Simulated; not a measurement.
# Cs2PdC2: one candidate structure, part 3 of 3

Aim: relax Cs2PdC2 from this start, ThCr2Si2 type (I4/mmm, No. 139), and see where it ends.

DFT PBE, scalar-relativistic, plane waves, PAW.

## 6. Relaxation repeated

File input.yaml:

```yaml
crystal:
  lattice:
    - [-1.5830504441, 1.5830504441, 11.1134645262]
    - [1.5830504441, -1.5830504441, 11.1134645262]
    - [1.5830504441, 1.5830504441, -11.1134645262]
  atoms:
    - { symbol: Cs, position: [0.6230615455, 0.6230615455, 0.0] }
    - { symbol: Cs, position: [0.3769384545, 0.3769384545, 0.0] }
    - { symbol: Pd, position: [0.0, 0.0, 0.0] }
    - { symbol: C, position: [0.25, 0.75, 0.5] }
    - { symbol: C, position: [0.75, 0.25, 0.5] }
basis:
  ecutwfc: 420
kpoints:
  mp_grid: { grid: [16, 16, 16] }
hamiltonian:
  xc: pbe
scf:
  occupations: { method: gaussian, width: 0.1 }
output:
  forces: true
  stress: true
  eigenvalues: true
relax:
  adjacent_minimum: "off"
  f_tol: 0.01
  max_steps: 80
  cell: { stress_tol: 0.05 }
```

Command:

```
dft run input.yaml --threads 1 --pin off --max-ram 2560MiB --backend cpu --events-out ev --progress --plain --runs-dir out
```

Standard output:

```text
Warning: RAYON_NUM_THREADS=1 ignored (pool sized by the plan → 1); use --threads N
basis.fft_grid_basis auto: the FFT boxes are laid along the combinations [[1, 0, 1], [0, 1, 1], [0, 0, 1]] of the cell's own vectors, 3.166, 3.166 and 11.337 Å long. The dense box has 24×24×80 points. Along the cell's own vectors, as sized, it would have 80×80×80, 11.11 times as many. Of the 16 symmetry operations that the crystal satisfies within crystal.symmetry.tolerance (time reversal apart; of a slab, those that keep its plane) the dense box along the cell's own vectors carries 16, and the one as laid loses 12 of those. basis.fft_grid_basis: typed keeps the cell's own vectors: state it where this run's energies or levels are differenced outside the engine with another run's, or held beside a run that keeps those vectors.
Engine: dft, aarch64-unknown-linux-gnu
Pseudopotentials: kind: paw
Pseudopotential: Cs, paw, valence charge 9, recommended cutoff 420 eV (normal), Cs.paw
Pseudopotential: Pd, paw, valence charge 18, recommended cutoff 420 eV (normal), Pd.paw
Pseudopotential: C, paw, valence charge 4, recommended cutoff 420 eV (normal), C.paw
Functional definition: PBE
  parameter kappa = 0.804
  parameter beta = 0.06672455060314922
  exchange = pbe_x(kappa = kappa, mu = beta*pi^2/3)
  correlation = pbe_c(beta = beta)
Crystal: 5 atoms, lattice volume = 111.404 Å³
Basis set: ecut = 420 eV, 2185 PW (Γ), FFT grids on a1+a3, a2+a3, a3, exchange–correlation on 48×48×160 points (8 copies of the dense FFT grid, shifted against one another)
Bands: 27, of which v1, the nominal top of the filled ones, is band 22 counted from 1 (21 counted from 0)
Symmetry: 16 space group operations
Space group: I4/mmm (ITA 139), of the structure as read, at distance tolerance 4.8e-5 Å
k-points: 349 of 4096
Non-local potential: Cs, projectors of the file, l = 0: 3, l = 1: 2, l = 2: 2, l = 3: 2
Non-local potential: Pd, projectors of the file, l = 0: 2, l = 1: 2, l = 2: 2, l = 3: 1
Non-local potential: C, projectors of the file, l = 0: 2, l = 1: 2, l = 2: 1
PAW form: soft (Blöchl's): semilocal exchange-correlation on the pseudo side does not see the compensation charge
PAW one-centre angular grid: Cs, 194 points (default); XC on 64 Gauss nodes
PAW one-centre angular grid: Pd, 590 points (default); XC on 64 Gauss nodes
PAW one-centre angular grid: C, 110 points (default); XC on 64 Gauss nodes
Initial density: superposition of atomic densities (neutral atoms: chi_scale 0, normalization atom), corrected by the library's trained network
Initial wavefunctions: pseudopotential atomic-orbital guess
Functional: x = pbe(κ = 0.804, μ = 0.2195149727645171), c = pbe(β = 0.06672455060314922)
SCF iter   1: F=—  HF=-18805.898416 eV  |F-HF|=—  |Δ(HF+E_count)|=         —  Δρ=1.10e-2  dr2=1.00e0  ethr=1.77e-3  ⟨swp⟩=6.4  Hψ=44245  notcnv=0
preconditioner: auto → Kerker (q_TF=auto, 2.337 Å⁻¹)  [metal: Δε(μ)=0.001 eV  Ē_g=7.377 eV  σ=0.100 eV  W_gap=0.01  n_scr=24 (ndim 8)  ℏωp=19.9 eV  f_vac=0.000  D(μ)=3.15/eV (n_scr^D=22)]
SCF iter   2: F=—  HF=-18805.859486 eV  |F-HF|=—  |Δ(HF+E_count)|=   3.89e-2  Δρ=5.46e-3  dr2=4.04e-1  ethr=1.77e-3  ⟨swp⟩=1.0  Hψ=12216  notcnv=0
SCF iter   3: F=—  HF=-18805.829005 eV  |F-HF|=—  |Δ(HF+E_count)|=   3.05e-2  Δρ=1.84e-3  dr2=2.01e-2  ethr=9.19e-4  ⟨swp⟩=2.2  Hψ=10414  notcnv=0  defer=2
SCF iter   4: F=—  HF=-18805.827106 eV  |F-HF|=—  |Δ(HF+E_count)|=   1.90e-3  Δρ=6.69e-4  dr2=1.46e-3  ethr=4.56e-5  ⟨swp⟩=2.1  Hψ=14762  notcnv=0  defer=87
SCF iter   5: F=—  HF=-18805.827152 eV  |F-HF|=—  |Δ(HF+E_count)|=   4.53e-5  Δρ=3.14e-4  dr2=1.33e-4  ethr=3.33e-6  ⟨swp⟩=2.3  Hψ=13708  notcnv=0  defer=87
SCF iter   6: F=—  HF=-18805.827156 eV  |F-HF|=—  |Δ(HF+E_count)|=   4.15e-6  Δρ=1.09e-4  dr2=1.81e-5  ethr=3.01e-7  ⟨swp⟩=2.1  Hψ=15861  notcnv=0  defer=87
SCF iter   7: F=—  HF=-18805.827153 eV  |F-HF|=—  |Δ(HF+E_count)|=   3.07e-6  Δρ=2.37e-5  dr2=1.03e-6  ethr=4.11e-8  ⟨swp⟩=3.0  Hψ=17974  notcnv=0  defer=119
SCF iter   8: F=—  HF=-18805.827154 eV  |F-HF|=—  |Δ(HF+E_count)|=   9.61e-7  Δρ=8.80e-6  dr2=1.75e-7  ethr=2.34e-9  ⟨swp⟩=2.0  Hψ=14718  notcnv=0  defer=119
SCF iter   9: F=-18805.827154 eV  HF=-18805.827154 eV  |F-HF|=1.03e-8  |Δ(HF+E_count)|=   6.05e-8  Δρ=2.03e-6  dr2=1.60e-8  ethr=2.27e-10  ⟨swp⟩=7.0  Hψ=40388  notcnv=0
SCF 1 converged in 9 iterations: F = -18805.827154 eV  dr2 = 1.60e-8
relax step   1: F+E_penalty+E_count = -18805.82715390 eV  Δ(F+E_penalty+E_count) = +0.000e0 eV  max|allowed force component| = 6.566e-3 eV/Å  Δτ_max = 0.0000 Å  P = -0.003 GPa  Ω = 111.404 Å³  (9 SCF iters, dr2 threshold 1.00e-7 eV, accepted)
Crystal: 5 atoms, lattice volume = 111.339 Å³
Initial density: handed on by an earlier stage of this run
Initial wavefunctions: those handed on with the density
iter 1 solved again at ethr=2.35e-5 eV; its pass at ethr=3.10e-3 eV (dr2=1.03e-2 eV) is discarded
SCF iter   1: F=—  HF=-18805.827679 eV  |F-HF|=—  |Δ(HF+E_count)|=         —  Δρ=1.10e-3  dr2=1.05e-2  ethr=2.35e-5  ⟨swp⟩=1.0  Hψ=44239  notcnv=0
preconditioner: auto → Kerker (q_TF=auto, 2.337 Å⁻¹)  [metal: Δε(μ)=0.003 eV  Ē_g=7.385 eV  σ=0.100 eV  W_gap=0.02  n_scr=24 (ndim 8)  ℏωp=19.9 eV  f_vac=0.000  D(μ)=3.08/eV (n_scr^D=22)]
SCF iter   2: F=—  HF=-18805.827374 eV  |F-HF|=—  |Δ(HF+E_count)|=   3.04e-4  Δρ=4.45e-4  dr2=3.34e-3  ethr=2.35e-5  ⟨swp⟩=1.0  Hψ=9423  notcnv=0
SCF iter   3: F=—  HF=-18805.827219 eV  |F-HF|=—  |Δ(HF+E_count)|=   1.56e-4  Δρ=1.42e-4  dr2=2.26e-4  ethr=7.58e-6  ⟨swp⟩=1.0  Hψ=9423  notcnv=0
SCF iter   4: F=—  HF=-18805.827202 eV  |F-HF|=—  |Δ(HF+E_count)|=   1.64e-5  Δρ=5.14e-5  dr2=7.77e-6  ethr=5.13e-7  ⟨swp⟩=1.0  Hψ=9423  notcnv=0
SCF iter   5: F=—  HF=-18805.827194 eV  |F-HF|=—  |Δ(HF+E_count)|=   8.55e-6  Δρ=1.98e-5  dr2=8.15e-7  ethr=1.77e-8  ⟨swp⟩=2.2  Hψ=13856  notcnv=0
SCF iter   6: F=—  HF=-18805.827194 eV  |F-HF|=—  |Δ(HF+E_count)|=   1.37e-7  Δρ=5.45e-6  dr2=5.57e-8  ethr=1.85e-9  ⟨swp⟩=2.5  Hψ=16068  notcnv=0
SCF iter   7: F=-18805.827194 eV  HF=-18805.827194 eV  |F-HF|=1.20e-9  |Δ(HF+E_count)|=   1.78e-8  Δρ=1.46e-6  dr2=3.19e-9  ethr=2.38e-11  ⟨swp⟩=4.7  Hψ=35082  notcnv=0
SCF 2 converged in 7 iterations: F = -18805.827194 eV  dr2 = 3.19e-9
relax step   2: F+E_penalty+E_count = -18805.82719404 eV  Δ(F+E_penalty+E_count) = -4.014e-5 eV  max|allowed force component| = 8.243e-3 eV/Å  Δτ_max = 0.0038 Å  P = +0.031 GPa  Ω = 111.339 Å³  energy of the carried Pulay correction = +4.155e-5 eV  (7 SCF iters, dr2 threshold 1.05e-8 eV, rejected (line search))
Crystal: 5 atoms, lattice volume = 111.403 Å³
iter 1 solved again at ethr=8.25e-6 eV; its pass at ethr=3.10e-3 eV (dr2=3.63e-3 eV) is discarded
SCF iter   1: F=—  HF=-18805.827364 eV  |F-HF|=—  |Δ(HF+E_count)|=         —  Δρ=6.55e-4  dr2=3.69e-3  ethr=8.25e-6  ⟨swp⟩=1.0  Hψ=43834  notcnv=0
preconditioner: auto → Kerker (q_TF=auto, 2.337 Å⁻¹)  [metal: Δε(μ)=0.004 eV  Ē_g=7.392 eV  σ=0.100 eV  W_gap=0.02  n_scr=24 (ndim 8)  ℏωp=19.9 eV  f_vac=0.000  D(μ)=3.17/eV (n_scr^D=24)]
SCF iter   2: F=—  HF=-18805.827254 eV  |F-HF|=—  |Δ(HF+E_count)|=   1.10e-4  Δρ=2.60e-4  dr2=1.13e-3  ethr=8.25e-6  ⟨swp⟩=1.0  Hψ=9423  notcnv=0
SCF iter   3: F=—  HF=-18805.827202 eV  |F-HF|=—  |Δ(HF+E_count)|=   5.22e-5  Δρ=8.04e-5  dr2=6.84e-5  ethr=2.57e-6  ⟨swp⟩=1.0  Hψ=9423  notcnv=0
SCF iter   4: F=—  HF=-18805.827191 eV  |F-HF|=—  |Δ(HF+E_count)|=   1.09e-5  Δρ=2.88e-5  dr2=2.72e-6  ethr=1.55e-7  ⟨swp⟩=1.0  Hψ=9439  notcnv=0
SCF iter   5: F=—  HF=-18805.827186 eV  |F-HF|=—  |Δ(HF+E_count)|=   4.74e-6  Δρ=1.21e-5  dr2=3.10e-7  ethr=6.19e-9  ⟨swp⟩=2.2  Hψ=13797  notcnv=0
SCF iter   6: F=—  HF=-18805.827186 eV  |F-HF|=—  |Δ(HF+E_count)|=   4.22e-8  Δρ=3.84e-6  dr2=2.47e-8  ethr=7.05e-10  ⟨swp⟩=2.4  Hψ=16407  notcnv=0
SCF iter   7: F=—  HF=-18805.827186 eV  |F-HF|=—  |Δ(HF+E_count)|=   4.77e-9  Δρ=1.03e-6  dr2=1.74e-9  ethr=5.61e-11  ⟨swp⟩=2.7  Hψ=16582  notcnv=0
SCF iter   8: F=—  HF=-18805.827186 eV  |F-HF|=—  |Δ(HF+E_count)|=  6.37e-10  Δρ=2.73e-7  dr2=1.23e-10  ethr=3.95e-12  ⟨swp⟩=2.0  Hψ=14654  notcnv=0
SCF iter   9: F=-18805.827186 eV  HF=-18805.827186 eV  |F-HF|=0.00e0  |Δ(HF+E_count)|=  5.09e-11  Δρ=5.96e-8  dr2=1.32e-11  ethr=1.00e-12  ⟨swp⟩=4.1  Hψ=32694  notcnv=0
SCF 3 converged in 9 iterations: F = -18805.827186 eV  dr2 = 1.32e-11
relax step   3: F+E_penalty+E_count = -18805.82718618 eV  Δ(F+E_penalty+E_count) = -3.228e-5 eV  max|allowed force component| = 2.107e-4 eV/Å  Δτ_max = 0.0015 Å  P = +0.002 GPa  Ω = 111.403 Å³  energy of the carried Pulay correction = +2.456e-6 eV  (9 SCF iters, accepted)
Initial wavefunctions: pseudopotential atomic-orbital guess (no wavefunctions were taken with the density)
iter 1 solved again at ethr=2.62e-6 eV; its pass at ethr=3.10e-3 eV (dr2=1.15e-3 eV) is discarded
SCF iter   1: F=—  HF=-18805.827189 eV  |F-HF|=—  |Δ(HF+E_count)|=         —  Δρ=2.09e-6  dr2=4.10e-9  ethr=2.62e-6  ⟨swp⟩=2.8  Hψ=63907  notcnv=0
eigensolver tolerance schedule: the retry pair's looser diagonalisation over-reported the residual by 280695.36 of it (diagonalisation noise at an unbounded share of the residual, at the tolerance the schedule requests for it); recorded, not acted on — ethr = c·dr2/N_el stays at c = 1.0e-1
preconditioner: auto → Kerker (q_TF=auto, 2.337 Å⁻¹)  [metal: Δε(μ)=0.002 eV  Ē_g=7.390 eV  σ=0.100 eV  W_gap=0.01  n_scr=24 (ndim 8)  ℏωp=19.9 eV  f_vac=0.000  D(μ)=3.13/eV (n_scr^D=22)]
SCF iter   2: F=—  HF=-18805.827182 eV  |F-HF|=—  |Δ(HF+E_count)|=   6.62e-6  Δρ=1.08e-6  dr2=1.15e-9  ethr=9.32e-12  ⟨swp⟩=3.8  Hψ=27918  notcnv=0
SCF iter   3: F=—  HF=-18805.827182 eV  |F-HF|=—  |Δ(HF+E_count)|=  2.04e-10  Δρ=7.16e-7  dr2=4.37e-10  ethr=2.60e-12  ⟨swp⟩=1.0  Hψ=9423  notcnv=0
iter 4 did not close the SCF: its close was put off for the readings that it lacked (scf_convergence_deferred on its scf_iter line)
SCF iter   4: F=-18805.827182 eV  HF=-18805.827182 eV  |F-HF|=7.28e-12  |Δ(HF+E_count)|=  2.91e-10  Δρ=1.66e-7  dr2=4.11e-11  ethr=1.00e-12  ⟨swp⟩=2.6  Hψ=15708  notcnv=0
iter 5 did not close the SCF: its close was put off for the readings that it lacked (scf_convergence_deferred on its scf_iter line)
SCF iter   5: F=-18805.827182 eV  HF=-18805.827182 eV  |F-HF|=3.64e-12  |Δ(HF+E_count)|=  7.28e-12  Δρ=5.99e-8  dr2=9.18e-12  ethr=1.00e-12  ⟨swp⟩=1.0  Hψ=9423  notcnv=0
iter 6 did not close the SCF: its close was put off for the readings that it lacked (scf_convergence_deferred on its scf_iter line)
SCF iter   6: F=-18805.827182 eV  HF=-18805.827182 eV  |F-HF|=1.09e-11  |Δ(HF+E_count)|=  3.64e-12  Δρ=3.44e-8  dr2=1.90e-12  ethr=1.00e-12  ⟨swp⟩=1.0  Hψ=9423  notcnv=0
iter 7 did not close the SCF: its close was put off for the readings that it lacked (scf_convergence_deferred on its scf_iter line)
SCF iter   7: F=-18805.827182 eV  HF=-18805.827182 eV  |F-HF|=0.00e0  |Δ(HF+E_count)|=  3.64e-12  Δρ=1.30e-8  dr2=1.90e-13  ethr=1.00e-12  ⟨swp⟩=1.0  Hψ=9423  notcnv=0
SCF iter   8: F=-18805.827182 eV  HF=-18805.827182 eV  |F-HF|=1.09e-11  |Δ(HF+E_count)|=  7.28e-12  Δρ=1.55e-9  dr2=2.98e-15  ethr=1.00e-12  ⟨swp⟩=2.0  Hψ=22541  notcnv=0
SCF 4 converged in 8 iterations: F = -18805.827182 eV  dr2 = 2.98e-15
relax step   4: F+E_penalty+E_count = -18805.82718220 eV  Δ(F+E_penalty+E_count) = +3.981e-6 eV  max|allowed force component| = 2.026e-4 eV/Å  Δτ_max = 0.0000 Å  P = +0.002 GPa  Ω = 111.403 Å³  stress off target by 5.79e-3 GPa  SCF on the basis re-selected at this cell (its energy is not comparable with the rows above)  (8 SCF iters)
basis re-selected at this cell: Δ(F+E_penalty+E_count) = +3.981e-6 eV, ΔP = +0.000 GPa vs the last step (what re-selecting the basis moved, of the pressure what is left beyond the Pulay correction that the steps carried, after the strain that the cell walked since its last selection, with what the two solves' SCF thresholds leave and, on support functions, any second-order correction that the steps lacked; it is no measure of the basis error at this ecutwfc). This SCF's stress stands 5.79e-3 GPa from its target on what of the cell is left free (relax.cell.stress_tol is 5.00e-2 GPa) and its largest allowed force component is 2.03e-4 eV/Å (relax.f_tol is 1.00e-2 eV/Å): within both
SCF converged after 8 iterations
Free energy (F): -18805.827182 eV
Harris-Foulkes:  -18805.827182 eV  (|F-HF|=1.09e-11)
Internal energy: -18805.811530 eV  (E = F + TS)
E sigma→0 (E₀):  -18805.819356 eV
Entropy (-TS):   -0.015652 eV (-3.130 meV/atom)
Fermi energy:    9.375909 eV
--- Per-component energies (eV) ---
  E_band       = -305.321029
  E_kinetic    = 957.751860
  E_local      = -4253.698248  (includes V_loc(G=0)·N_el)
  E_nonlocal   = 334.864825
  E_hartree    = 1807.744058
  E_xc         = -608.635922
  E_vxc        = -577.295965  (∫ρ·V_xc dr)
  E_paw        = -14080.241098  (= ΣΔE_a)
  E_vpaw       = -382.431824  (= ΣTr[D̂ρ^β])
  E_aug_tail   = 0.000208  (compensation charges beyond the density's cutoff)
  E_ewald      = -2963.597213
  E_smearing   = -0.015652  (= −TS)
  E_closure    = 0.000000  (closes the sum)
  Σ components = -18805.827182   (vs F -18805.827182, Δ=0.00e0)
--- Forces (eV/Å), atoms counted from 1 ---
  atom   1  Cs     0.00000000    -0.00000000     0.00020264
  atom   2  Cs    -0.00000000     0.00000000    -0.00020264
  atom   3  Pd     0.00000000     0.00000000     0.00000000
  atom   4  C     -0.00000000    -0.00000000     0.00000000
  atom   5  C      0.00000000     0.00000000    -0.00000000
  max |Σ_I F_I| component: 5.69e-19 eV/Å
--- Stress (GPa, compression-positive) ---
        0.005793      -0.000000      -0.000000
       -0.000000       0.005793       0.000000
       -0.000000       0.000000      -0.005362
  P = ⅓ Tr σ = 0.0021 GPa (0.021 kbar)
--- Band table (eV; the first three rows and the last of 349) ---
  k-point 0: bands = ["-73.6358", "-39.4438", "-39.3526", "-39.3526", "-13.8921", "-13.8853", "-2.9753", "-0.5924", "-0.0440", "1.8756", "1.8756", "1.8894", "1.8894", "5.8479", "6.6725", "7.0111", "7.1027", "8.0590", "8.1041", "8.1041", "8.4594", "8.4594", "8.9469", "11.0756", "11.3879", "11.6510", "12.0051"]
  k-point 1: bands = ["-73.6356", "-39.4435", "-39.3542", "-39.3541", "-13.8374", "-13.8308", "-2.8859", "-0.5345", "0.0112", "1.6373", "1.6479", "1.6536", "1.6647", "5.3758", "6.7836", "7.0845", "7.1613", "7.9503", "8.1169", "8.4119", "8.4360", "8.7194", "8.8972", "11.2723", "11.7318", "12.0493", "12.3552"]
  k-point 2: bands = ["-73.6351", "-39.4427", "-39.3587", "-39.3585", "-13.6784", "-13.6726", "-2.6197", "-0.3668", "0.1623", "1.0450", "1.0740", "1.0794", "1.0975", "4.5418", "7.0955", "7.2734", "7.3292", "7.5433", "8.2211", "8.3179", "8.3881", "8.7615", "9.9294", "11.3729", "12.4119", "13.1311", "13.2886"]
  k-point 348: bands = ["-73.6358", "-39.4438", "-39.3526", "-39.3526", "-13.8888", "-13.8886", "-2.9665", "-0.7207", "0.1059", "1.8824", "1.8824", "1.8825", "1.8825", "5.8478", "6.2189", "7.1032", "7.1938", "8.1106", "8.1106", "8.4519", "8.4519", "8.5575", "8.9469", "11.0405", "11.1367", "11.7172", "11.9897"]
--- Relaxed structure (3 steps of the walk, 2 accepted, 1 SCFs on fresh bases) ---
  F+E_penalty+E_count = -18805.82718220 eV   max|allowed force component| = 2.026e-4 eV/Å   (the final SCF, on the basis selected at the relaxed cell)
  cell:  # Å, volume = 111.4033 Å³
    - [-1.5834762993494182, 1.5834762993494182, 11.107459767132772]
    - [1.5834762993494182, -1.5834762993494182, 11.107459767132772]
    - [1.5834762993494182, 1.5834762993494182, -11.107459767132772]
  atoms:
    - { symbol: Cs, position: [0.6231302613024463, 0.6231302613024463, 7.427935375406484e-36] }
    - { symbol: Cs, position: [0.37686973869755397, 0.37686973869755397, 3.4676680286556694e-36] }
    - { symbol: Pd, position: [1.9511506424112805e-21, 1.951150642411277e-21, -9.979874067773895e-37] }
    - { symbol: C, position: [0.25, 0.75, 0.4999999999999999] }
    - { symbol: C, position: [0.75, 0.25, 0.4999999999999999] }
```

Run time: 5.2 min. Hardware: 1 thread of Arm Neoverse V1, shared host; peak memory 0.99 GiB.

The steps of the relaxation:

| step | energy from step 1 (eV/cell) | largest force component (eV/Å) | pressure (GPa) | volume (Å³) |
| --- | --- | --- | --- | --- |
| 1 | 0.0000 | 0.0066 | 0.00 | 111.40 |
| 2 | 0.0000 | 0.0082 | 0.03 | 111.34 |
| 3 | 0.0000 | 0.0002 | 0.00 | 111.40 |
| 4 | 0.0000 | 0.0002 | 0.00 | 111.40 |

Step 1 is the start. Step 4 repeats the geometry before it on a plane-wave basis chosen anew for that cell, so its energy need not be comparable with the rows above. Step 2 was tried and not accepted.

Lengths and angles in the start's conventional setting:

|  | before | after | change |
| --- | --- | --- | --- |
| a (Å) | 3.166 | 3.167 | 0.0 % |
| b (Å) | 3.166 | 3.167 | 0.0 % |
| c (Å) | 22.227 | 22.215 | -0.1 % |
| volume (Å³/atom) | 22.28 | 22.28 | 0.0 % |
| shortest distance (Å) | 2.239 | 2.239 | 0.0 % |
| space group (0.01 Å) | I4/mmm | I4/mmm | same |

Forces and stress were held to the start's 16 operations: a distortion of lower symmetry was not tested.

## 7. Results

What follows sums up all 3 parts. Changes of volume or cell count from the first structure of part 1.

Formation energies count from the elements, computed with the same settings in runs not shown here.

```
                          quantity                                                                       value
               cell (conventional)  a = 3.167 Å, b = 3.167 Å, c = 22.215 Å, α = 90.00°, β = 90.00°, γ = 90.00°
                       space group                                                            I4/mmm (No. 139)
                            volume                                                               22.28 Å³/atom
                   gap on the mesh                                                                none (metal)
formation energy from the elements                                                              +2.090 eV/atom
```

In words: The space group stayed I4/mmm, and from the first guess the volume went from 28.75 to 22.28 Å³/atom. The formation energy of +2.09 eV/atom is positive, so the elements lie lower than this structure; another structure of the compound can lie lower.
